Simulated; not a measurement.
# TaRu: the cost of one run

Program: an electronic-structure code. Level of theory: DFT, PBE, PAW with the program's default frozen-core files, scalar-relativistic. These are calculated values, not measurements.

1 further run of the same task is left out (it didn't finish).

### Step 1. Starting point

Symmetry: Cmmm, No. 65, orthorhombic system. Conventional cell: a = 3.308 Å, b = 4.683 Å, c = 4.162 Å, α = 90.00°, β = 90.00°, γ = 90.00°. Around Ta (site symmetry mmm) lie 4 Ru at 2.66 Å and 4 Ta at 2.87 Å. Ru (site symmetry mmm) has 4 Ta at 2.66 Å and 4 Ru at 2.87 Å as nearest neighbours.

Coordinates:

```
Ta Ru
1.0
     1.65412   -2.34161    0.00000
     1.65412    2.34161    0.00000
     0.00000    0.00000    4.16242
Ta Ru
1 1
Cartesian
  1.6541 0.0000 2.0812
  0.0000 0.0000 0.0000
```

Atoms are numbered in the order of the input: Ta1, Ru2.

### Step 2. Free moments from the typed start, PAW

File input.yaml:

```yaml
crystal:
  lattice:
    - [1.654122, -2.341613, 0.0]
    - [1.654122, 2.341613, 0.0]
    - [0.0, 0.0, 4.162423]
  atoms:
    - { symbol: Ta, position: [0.5, 0.5, 0.5], spin: 0.6 }
    - { symbol: Ru, position: [0.0, 0.0, 0.0], spin: 1.5 }
magnetization:
  spin_polarized: true
kpoints:
  mp_grid: { grid: [14, 14, 9] }
scf:
  occupations: { method: fermi_dirac, width: 0.1 }
  lower_state_search: "off"
hamiltonian:
  xc: pbe
  pseudopotentials: { kind: paw }
output:
  forces: true
  stress: true
  eigenvalues: true
  populations: true
  dos: { projected: true, de: 0.1, e_range: [-8, 5] }
  write_density: true
  write_potential: true
  elf: true
  volumetric_format: npy
```

Launch:

```sh
$ dft run input.yaml --threads 1 --pin off --max-ram 3072MiB --backend cpu --events-out ev --progress --plain --runs-dir out
```

What time and memory should one allow on 1 thread of Intel Xeon 6975P-C (Granite Rapids), shared host?

About 26 s, with a peak of 0.56 GiB.
